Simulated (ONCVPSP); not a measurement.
# Ag, ONCV: a sweep of the debl of the d channel

One potential is built and tested. Then the debl of the d channel is changed, to learn what it costs or gains.

The numbers are computed with ONCVPSP 4.0.1 (LDA (Perdew-Wang 92), fully relativistic, spin-unpolarised reference atom).

## 1. Starting point

The settings as typed:

```json
{
  "element": "silver (Ag, Z = 47)",
  "type": "optimised norm-conserving Vanderbilt (ONCV)",
  "frozen core": "[Ar] 3d10",
  "valence charge": "19",
  "reference configuration": "4s2 4p6 4d8 (charge +3)",
  "partial waves": "4s: rc 0.95 bohr, ncon 4, nbas 9, qcut 7.1 1/bohr, 2 projectors, debl 2.6 Ha; 4p: rc 1.55 bohr, ncon 4, nbas 8, qcut 8 1/bohr, 2 projectors, debl 3.7 Ha; 4d: rc 1.25 bohr, ncon 4, nbas 9, qcut 8.6 1/bohr, 2 projectors, debl 3.4 Ha",
  "local potential": "polynomial inside 0.85 bohr (lpopt 5, dvloc0 0 Ha)",
  "core correction": "not asked for"
}
```

An earlier all-electron run gives the scale for the radii.

All-electron outer shells of the reference configuration (LDA (PZ), scalar-relativistic, ld1.x):

| shell | level (eV) | outermost node (bohr) | outermost maximum (bohr) |
| --- | --- | --- | --- |
| 4s | -133.71 | 0.44 | 0.82 |
| 4p | -96.92 | 0.44 | 0.87 |
| 4d | -43.97 | 0.43 | 1.01 |
| 5s | -31.75 | 1.08 | 2.09 |
| 5p | -23.83 | 1.19 | 2.40 |

## 2. Generation of the first potential

Ag.dat reads:

```
# ATOM AND REFERENCE CONFIGURATION
# atsym  z   nc   nv     iexc    psfile
  Ag 47.00    6    3  -001012      upf
#
#   n    l    f
    1    0    2.00
    2    0    2.00
    2    1    6.00
    3    0    2.00
    3    1    6.00
    3    2   10.00
    4    0    2.00
    4    1    6.00
    4    2    8.00
#
# PSEUDOPOTENTIAL AND OPTIMIZATION
# lmax
    2
#
#   l,   rc,      ep,       ncon, nbas, qcut
    0    0.95    0.00    4    9    7.10
    1    1.55    0.00    4    8    8.00
    2    1.25    0.00    4    9    8.60
#
# LOCAL POTENTIAL
# lloc, lpopt,  rc(5),   dvloc0
    4    5    0.85    0.00
#
# VANDERBILT-KLEINMAN-BYLANDER PROJECTORs
# l, nproj, debl
    0    2    2.60
    1    2    3.70
    2    2    3.40
#
# MODEL CORE CHARGE
# icmod, fcfact, rcfact
    0    0.00    0.00
#
# LOG DERIVATIVE ANALYSIS
# epsh1, epsh2, depsh
   -6.00    5.00    0.04
#
# OUTPUT GRID
# rlmax, drl
    6.00    0.01
#
# TEST CONFIGURATIONS
# ncnf
    4
# nvcnf
#   n    l    f
    4
    4    0    2.00
    4    1    6.00
    4    2   10.00
    5    0    1.00
#
    3
    4    0    2.00
    4    1    6.00
    4    2   10.00
#
    3
    4    0    2.00
    4    1    6.00
    4    2    9.00
#
    4
    4    0    1.00
    4    1    6.00
    4    2   10.00
    5    0    1.00
#
```

On the command line:

```
$ oncvpspr.x < Ag.dat > Ag.out
```

The output, Ag.out (without the consistency checks and plot data):

```text
ONCVPSP  (Optimized Norm-Conservinng Vanderbilt PSeudopotential)
relativistic version 4.0.1

#   n    l    f        energy (Ha)
    1    0    2.00    -9.3062798D+02
    2    0    2.00    -1.3826624D+02
    2    1    6.00    -1.2223566D+02    -1.2866892D+02
    3    0    2.00    -2.6516641D+01
    3    1    6.00    -2.1558986D+01    -2.2694801D+01
    3    2   10.00    -1.4538372D+01    -1.4767405D+01
    4    0    2.00    -4.9112248D+00
    4    1    6.00    -3.5000551D+00    -3.6945312D+00
    4    2    8.00    -1.6056903D+00    -1.6305229D+00

Reference configufation results
  iterations    22
  all-electron total energy (Ha)   -5.30987873D+03

Begin loop to  construct optimized pseudo wave functions
and semi-local pseudopoentials for all angular momenta

WARNING wellstate: negative energy specified for n= 5 l=  0
WARNING scattering state with energy  0.25000000
WARNING will be used for the first projector

   Wellstate for l =  0  n =  7 kap= -1
     eigenvalue =   0.2500
     asymptotic potential =   0.7500
     half-point radius =  4.9668

Calculating optimized projector #   1

 for l=   0

    Fraction of norm inside rc  0.591332
    Optimizing pswf for qcut=   7.08 a_B^-1,  ecut=  25.09 Ha
    Residual kinetic energy error=  2.51D-02 Ha

    Energy error per electron        Cutoff
         Ha          eV             Ha
         0.01000     0.27211       45.65
         0.00100     0.02721      231.47
         0.00010     0.00272      273.01
         0.00001     0.00027      361.44

Calculating optimized projector #   2

 for l=   0

    Fraction of norm inside rc  0.013822
    Optimizing pswf for qcut=   7.08 a_B^-1,  ecut=  25.09 Ha
    Residual kinetic energy error=  2.65D-03 Ha

    Energy error per electron        Cutoff
         Ha          eV             Ha
         0.01000     0.27211       19.30
         0.00100     0.02721       30.52
         0.00010     0.00272      102.85
         0.00001     0.00027      317.37

   Wellstate for l =  1  n =  6 kap= -2
     eigenvalue =   0.1999
     asymptotic potential =   0.6999
     half-point radius =  2.8350

Calculating optimized projector #   1

 for l=   1

    Fraction of norm inside rc  0.927220
    Optimizing pswf for qcut=   8.00 a_B^-1,  ecut=  32.01 Ha
    Residual kinetic energy error=  1.15D-06 Ha

    Energy error per electron        Cutoff
         Ha          eV             Ha
         0.01000     0.27211       15.00
         0.00100     0.02721       18.72
         0.00010     0.00272       21.94
         0.00001     0.00027       24.50

Calculating optimized projector #   2

 for l=   1

    Fraction of norm inside rc  0.036019
    Optimizing pswf for qcut=   8.00 a_B^-1,  ecut=  32.01 Ha
    Residual kinetic energy error=  5.18D-06 Ha

    Energy error per electron        Cutoff
         Ha          eV             Ha
         0.01000     0.27211       11.34
         0.00100     0.02721       15.56
         0.00010     0.00272       18.89
         0.00001     0.00027       29.04

   Wellstate for l =  1  n =  6 kap=  1
     eigenvalue =   0.0055

Calculating optimized projector #   1

 for l=   1

    Fraction of norm inside rc  0.939540
    Optimizing pswf for qcut=   8.00 a_B^-1,  ecut=  32.01 Ha
    Residual kinetic energy error=  2.99D-07 Ha

    Energy error per electron        Cutoff
         Ha          eV             Ha
         0.01000     0.27211       16.19
         0.00100     0.02721       20.38
         0.00010     0.00272       23.95
         0.00001     0.00027       26.72

Calculating optimized projector #   2

 for l=   1

    Fraction of norm inside rc  0.039414
    Optimizing pswf for qcut=   8.00 a_B^-1,  ecut=  32.01 Ha
    Residual kinetic energy error=  4.05D-06 Ha

    Energy error per electron        Cutoff
         Ha          eV             Ha
         0.01000     0.27211       12.19
         0.00100     0.02721       16.64
         0.00010     0.00272       20.13
         0.00001     0.00027       24.04

   Wellstate for l =  2  n =  6 kap= -3
     eigenvalue =   1.7943
     asymptotic potential =   2.2943
     half-point radius =  2.4479

Calculating optimized projector #   1

 for l=   2

    Fraction of norm inside rc  0.559205
    Optimizing pswf for qcut=   8.59 a_B^-1,  ecut=  36.88 Ha
    Residual kinetic energy error=  2.18D-04 Ha

    Energy error per electron        Cutoff
         Ha          eV             Ha
         0.01000     0.27211       25.99
         0.00100     0.02721       32.69
         0.00010     0.00272       48.29
         0.00001     0.00027      178.16

Calculating optimized projector #   2

 for l=   2

    Fraction of norm inside rc  0.034013
    Optimizing pswf for qcut=   8.59 a_B^-1,  ecut=  36.88 Ha
    Residual kinetic energy error=  1.36D-04 Ha

    Energy error per electron        Cutoff
         Ha          eV             Ha
         0.01000     0.27211       22.70
         0.00100     0.02721       31.01
         0.00010     0.00272       37.86
         0.00001     0.00027       62.76

   Wellstate for l =  2  n =  6 kap=  2
     eigenvalue =   1.7695

Calculating optimized projector #   1

 for l=   2

    Fraction of norm inside rc  0.569866
    Optimizing pswf for qcut=   8.59 a_B^-1,  ecut=  36.88 Ha
    Residual kinetic energy error=  2.53D-04 Ha

    Energy error per electron        Cutoff
         Ha          eV             Ha
         0.01000     0.27211       26.35
         0.00100     0.02721       33.05
         0.00010     0.00272       51.81
         0.00001     0.00027      181.55

Calculating optimized projector #   2

 for l=   2

    Fraction of norm inside rc  0.033990
    Optimizing pswf for qcut=   8.59 a_B^-1,  ecut=  36.88 Ha
    Residual kinetic energy error=  1.54D-04 Ha

    Energy error per electron        Cutoff
         Ha          eV             Ha
         0.01000     0.27211       23.07
         0.00100     0.02721       31.37
         0.00010     0.00272       38.25
         0.00001     0.00027       64.34

Construct Vanderbilt / Kleinmman-Bylander projectors

B matrix Hermiticity error, ll=  0  kap= -1
   1   2    5.2028D-04

  Orthonormal projector coefficients  2.7261E+01  5.7937E+00

B matrix Hermiticity error, ll=  1  kap= -2
   1   2   -3.3766D-04

  Orthonormal projector coefficients  1.3173E+01  1.6731E+00

B matrix Hermiticity error, ll=  1  kap=  1
   1   2   -3.6747D-04

  Orthonormal projector coefficients  1.2936E+01  1.6538E+00

B matrix Hermiticity error, ll=  2  kap= -3
   1   2   -3.1301D-04

  Orthonormal projector coefficients  8.3602E+00  1.6466E+00

B matrix Hermiticity error, ll=  2  kap=  2
   1   2   -3.1911D-04

  Orthonormal projector coefficients  8.5153E+00  1.7864E+00

 Orthonormal scalar projector coefficients, l =  1
  1.3090E+01  1.6680E+00  2.5040E-03  1.3581E-05

 Orthonormal spin-orbit projector coefficients, l =  1
  3.7604E-01 -2.6813E-01  6.3678E-02 -4.6263E-04

 Orthonormal scalar projector coefficients, l =  2
  8.4195E+00  1.7042E+00  9.1152E-04  1.2513E-04

 Orthonormal spin-orbit projector coefficients, l =  2
 -1.7465E-01  5.3543E-02  1.0559E-02 -7.3665E-03

Pseudoatom total energy -144.516765

Diagnostic tests using Vanderbilt-Kleinman-Bylander pseudopotentials
  relativistic with J = L +/- 1/2 projectors

   l  kap   rcore       rmatch      e in        delta e    norm test   slope test

   0  -1   0.9519703   0.9808742  -4.9112248  -0.0000949   1.0002163   1.0002791
   0  -1   0.9519703   0.9808742   0.2500000  -0.0000268   1.0008707   1.0008707

   1  -2   1.5547402   1.6019454  -3.5000551  -0.0000020   1.0001713   1.0001794
   1   1   1.5547402   1.6019454  -3.6945312   0.0000021   1.0001861   1.0001806
   1  -2   1.5547402   1.6019454   0.1999449   0.0000527   1.0002902   1.0002902
   1   1   1.5547402   1.6019454   0.1887882   0.0000585   1.0002727   1.0002727

   2  -3   1.2535178   1.2915773  -1.6056903  -0.0000167   1.0001262   1.0002013
   2   2   1.2535178   1.2915773  -1.6305229   0.0000377   1.0001377   1.0001042
   2  -3   1.2535178   1.2915773   1.7943097   0.0000386   1.0004629   1.0004629
   2   2   1.2535178   1.2915773   1.7910943   0.0000446   1.0004624   1.0004624

Diagnostic tests using Vanderbilt-Kleinman-Bylander pseudopotentials
  relativistic with scalar and spin-orbit non-local projectors

   l  kap   rcore       rmatch      e in        delta e    norm test   slope test

   0  -1   0.9519703   0.9808742  -4.9112248  -0.0000949   1.0002163   1.0002791
   0  -1   0.9519703   0.9808742   0.2500000  -0.0000268   1.0008707   1.0008707

   1  -2   1.5547402   1.6019454  -3.5000551  -0.0002152   1.0001853   1.0001308
   1   1   1.5547402   1.6019454  -3.6945312  -0.0002003   1.0001932   1.0001341
   1  -2   1.5547402   1.6019454   0.1999449   0.0000520   1.0002935   1.0002935
   1   1   1.5547402   1.6019454   0.1887882   0.0000507   1.0002837   1.0002837

   2  -3   1.2535178   1.2915773  -1.6056903  -0.0002650   1.0001165   0.9997438
   2   2   1.2535178   1.2915773  -1.6305229  -0.0002144   1.0001299   0.9996702
   2  -3   1.2535178   1.2915773   1.7943097  -0.0002294   1.0004166   1.0004166
   2   2   1.2535178   1.2915773   1.7910943  -0.0002130   1.0004154   1.0004154

Ghost test for J = L + 1/2

 Testing for bound ghosts
   n   l    E NL Schr. Eq   E Basis Diag.   E Cutoff

   1   0       -4.911320       -4.910739    384.07

   2   1       -3.500057       -3.500056    126.00

   3   2       -1.605707       -1.602412    281.81

 Testing for highly-localized positive-energy ghosts
       l    <radius>/rc     E Basis Diag.   E Cutoff

       0        0.284096        5.555686    384.07  WARNING - GHOST(+)

Ghost test for J = L - 1/2

 Testing for bound ghosts
   n   l    E NL Schr. Eq   E Basis Diag.   E Cutoff

   1   0       -4.911320       -4.910739    384.07

   2   1       -3.694529       -3.694528    126.00

   3   2       -1.630485       -1.627471    281.81

 Testing for highly-localized positive-energy ghosts
       l    <radius>/rc     E Basis Diag.   E Cutoff

       0        0.284096        5.555686    384.07  WARNING - GHOST(+)

Test configuration 0

   n   l kap    f        eae           eps        diff
   1   0  -1  2.0000 -930.62798089
   2   0  -1  2.0000 -138.26624448
   2   1  -2  4.0000 -122.23566268
   2   1   1  2.0000 -128.66891850
   3   0  -1  2.0000  -26.51664064
   3   1  -2  4.0000  -21.55898556
   3   1   1  2.0000  -22.69480121
   3   2  -3  6.0000  -14.53837238
   3   2   2  4.0000  -14.76740516
   4   0  -1  2.0000   -4.91122484   -4.91131971   -9.49E-05
   4   1  -2  4.0000   -3.50005514   -3.50005710   -1.96E-06
   4   1   1  2.0000   -3.69453121   -3.69452910    2.11E-06
   4   2  -3  4.8000   -1.60569032   -1.60570704   -1.67E-05
   4   2   2  3.2000   -1.63052291   -1.63048523    3.77E-05

    Total energies and differences
      AE_ref= -5.30987873E+03  AE_tst= -5.30987873E+03  dif=  0.00E+00
      PS_ref= -1.44516765E+02  PS_tst= -1.44516765E+02  dif= -1.71E-13
      PSP excitation error=  1.71E-13

Test configuration 1

   n   l kap    f        eae           eps        diff
   1   0  -1  2.0000 -929.17433351
   2   0  -1  2.0000 -136.80676958
   2   1  -2  4.0000 -120.77659567
   2   1   1  2.0000 -127.20998826
   3   0  -1  2.0000  -25.06434601
   3   1  -2  4.0000  -20.10680569
   3   1   1  2.0000  -21.24229714
   3   2  -3  6.0000  -13.08492019
   3   2   2  4.0000  -13.31383738
   4   0  -1  2.0000   -3.49197553   -3.49263064   -6.55E-04
   4   1  -2  4.0000   -2.09610502   -2.09582755    2.77E-04
   4   1   1  2.0000   -2.28571070   -2.28556139    1.49E-04
   4   2  -3  6.0000   -0.27349971   -0.27357202   -7.23E-05
   4   2   2  4.0000   -0.29413747   -0.29418266   -4.52E-05
   5   0  -1  1.0000   -0.17323715   -0.17319668    4.05E-05

    Total energies and differences
      AE_ref= -5.30987873E+03  AE_tst= -5.31233799E+03  dif= -2.46E+00
      PS_ref= -1.44516765E+02  PS_tst= -1.46976223E+02  dif= -2.46E+00
      PSP excitation error=  1.91E-04

Test configuration 2

   n   l kap    f        eae           eps        diff
   1   0  -1  2.0000 -929.47793916
   2   0  -1  2.0000 -137.10597382
   2   1  -2  4.0000 -121.07603485
   2   1   1  2.0000 -127.50953632
   3   0  -1  2.0000  -25.36505212
   3   1  -2  4.0000  -20.40751266
   3   1   1  2.0000  -21.54296085
   3   2  -3  6.0000  -13.38521277
   3   2   2  4.0000  -13.61410858
   4   0  -1  2.0000   -3.79649445   -3.79730410   -8.10E-04
   4   1  -2  4.0000   -2.40182856   -2.40156695    2.62E-04
   4   1   1  2.0000   -2.59105924   -2.59096523    9.40E-05
   4   2  -3  6.0000   -0.57672500   -0.57681829   -9.33E-05
   4   2   2  4.0000   -0.59772954   -0.59780017   -7.06E-05

    Total energies and differences
      AE_ref= -5.30987873E+03  AE_tst= -5.31204042E+03  dif= -2.16E+00
      PS_ref= -1.44516765E+02  PS_tst= -1.46678701E+02  dif= -2.16E+00
      PSP excitation error=  2.40E-04

Test configuration 3

   n   l kap    f        eae           eps        diff
   1   0  -1  2.0000 -930.01344087
   2   0  -1  2.0000 -137.64571147
   2   1  -2  4.0000 -121.61546932
   2   1   1  2.0000 -128.04885880
   3   0  -1  2.0000  -25.90237710
   3   1  -2  4.0000  -20.94480371
   3   1   1  2.0000  -22.08035117
   3   2  -3  6.0000  -13.92305654
   3   2   2  4.0000  -14.15199117
   4   0  -1  2.0000   -4.32126313   -4.32189004   -6.27E-04
   4   1  -2  4.0000   -2.91984076   -2.91970981    1.31E-04
   4   1   1  2.0000   -3.11121138   -3.11118213    2.93E-05
   4   2  -3  5.4000   -1.06199111   -1.06216422   -1.73E-04
   4   2   2  3.6000   -1.08487498   -1.08501427   -1.39E-04

    Total energies and differences
      AE_ref= -5.30987873E+03  AE_tst= -5.31121773E+03  dif= -1.34E+00
      PS_ref= -1.44516765E+02  PS_tst= -1.45855880E+02  dif= -1.34E+00
      PSP excitation error=  1.07E-04

Test configuration 4

   n   l kap    f        eae           eps        diff
   1   0  -1  2.0000 -929.82437722
   2   0  -1  2.0000 -137.41266540
   2   1  -2  4.0000 -121.38492330
   2   1   1  2.0000 -127.81949294
   3   0  -1  2.0000  -25.66616338
   3   1  -2  4.0000  -20.70821132
   3   1   1  2.0000  -21.84427330
   3   2  -3  6.0000  -13.68461146
   3   2   2  4.0000  -13.91364820
   4   0  -1  1.0000   -4.02683754   -4.02794034   -1.10E-03
   4   1  -2  4.0000   -2.61623689   -2.61841675   -2.18E-03
   4   1   1  2.0000   -2.81063856   -2.81305284   -2.41E-03
   4   2  -3  6.0000   -0.74404361   -0.74387311    1.70E-04
   4   2   2  4.0000   -0.76745088   -0.76724748    2.03E-04
   5   0  -1  1.0000   -0.48690937   -0.48700850   -9.91E-05

    Total energies and differences
      AE_ref= -5.30987873E+03  AE_tst= -5.30858705E+03  dif=  1.29E+00
      PS_ref= -1.44516765E+02  PS_tst= -1.43224380E+02  dif=  1.29E+00
      PSP excitation error= -7.12E-04
```

Wall time 5.4 s (1 thread, shared host).

The projector energies used in the s channel were -4.911, 0.250 Ha; the program set a typed value aside.

## 3. The configuration tests of the same run

Excitation and ionisation energies from 4s2 4p6 4d8, with the error of the potential.

```tsv
valence configuration	charge	ΔE all-electron (eV)	error AE − PS (meV)
4s2 4p6 4d10 5s1	0	-66.920	+5.2
4s2 4p6 4d10	+1	-58.823	+6.5
4s2 4p6 4d9	+2	-36.436	+2.9
4s1 4p6 4d10 5s1	+1	35.148	-19
```

## 4. Does it scatter like the atom?

Taken from the files of the generation run. The phase is arctan(r·R′/R) of the radial function R, unwrapped, with energies in Ha. A pole is an energy at which the radial function vanishes at the test radius. The pseudo phase is shifted by a multiple of π to meet the all-electron one at the reference energy. Levels narrower than the energy grid can be missing from the poles. The last column is the largest difference on the grid between −0.5 and +0.5 Ha.

| channel | radius (bohr) | reference (Ha) | poles AE | poles PS | window around the reference with phases within 0.05 rad (Ha) | largest difference near zero (rad) |
| --- | --- | --- | --- | --- | --- | --- |
| s | 0.96 | -4.91 | 1.83 | 1.83 | the whole range | 0.000 |
| p3/2 | 1.57 | -3.50 | -2.92 | -2.92 | the whole range | 0.000 |
| p1/2 | 1.57 | -3.69 | -3.18 | -3.18 | the whole range | 0.000 |
| d5/2 | 1.27 | -1.61 | 1.17 | 1.17 | the whole range | 0.000 |
| d3/2 | 1.27 | -1.63 | 1.09 | 1.09 | the whole range | 0.000 |

Phases (rad) along the scan:

```
E (Ha)  p1/2 AE  p1/2 PS  d3/2 AE  d3/2 PS
 -5.96    1.199    1.199    1.145    1.145
 -5.40    1.105    1.105    1.087    1.086
 -4.84    0.876    0.876    1.003    1.003
 -4.28   -0.121   -0.121    0.875    0.874
 -3.72   -1.300   -1.300    0.658    0.657
 -3.16   -1.577   -1.577    0.272    0.271
 -2.60   -1.701   -1.701   -0.305   -0.306
 -2.04   -1.792   -1.792   -0.815   -0.815
 -1.48   -1.884   -1.884   -1.118   -1.118
 -0.92   -2.004   -2.004   -1.292   -1.292
 -0.36   -2.197   -2.197   -1.403   -1.403
  0.20   -2.565   -2.565   -1.481   -1.481
  0.76   -3.236   -3.236   -1.541   -1.541
  1.32   -3.869   -3.871   -1.591   -1.591
  1.88   -4.201   -4.202   -1.636   -1.636
  2.44   -4.371   -4.373   -1.680   -1.680
  3.00   -4.471   -4.474   -1.725   -1.725
  3.56   -4.538   -4.541   -1.777   -1.777
  4.12   -4.586   -4.589   -1.840   -1.840
  4.68   -4.622   -4.627   -1.923   -1.924
```

## 5. Plane-wave cutoff and ghosts

From the same output: the cutoffs (Ha) at which the residual kinetic energy of the hardest occupied pseudo-wave falls to 1 and 0.1 mHa per electron are 231 Ha and 273 Ha.

The program's own ghost test: no bound ghost flagged; GHOST(+) flagged for s at 151.2 eV.

Cutoff (Ha) at which the first wave of each channel reaches a given error (Ha per electron):

```
  error      s     p      d
1.0e-02   45.7  15.0   26.0
3.2e-03  136.8  17.0   29.5
1.0e-03  231.5  18.7   32.7
3.2e-04  256.2  20.4   35.8
1.0e-04  273.0  21.9   48.3
3.2e-05  299.8  23.2  110.9
1.0e-05  361.4  24.5  178.2
```

(Part 1 of 3 ends here.)
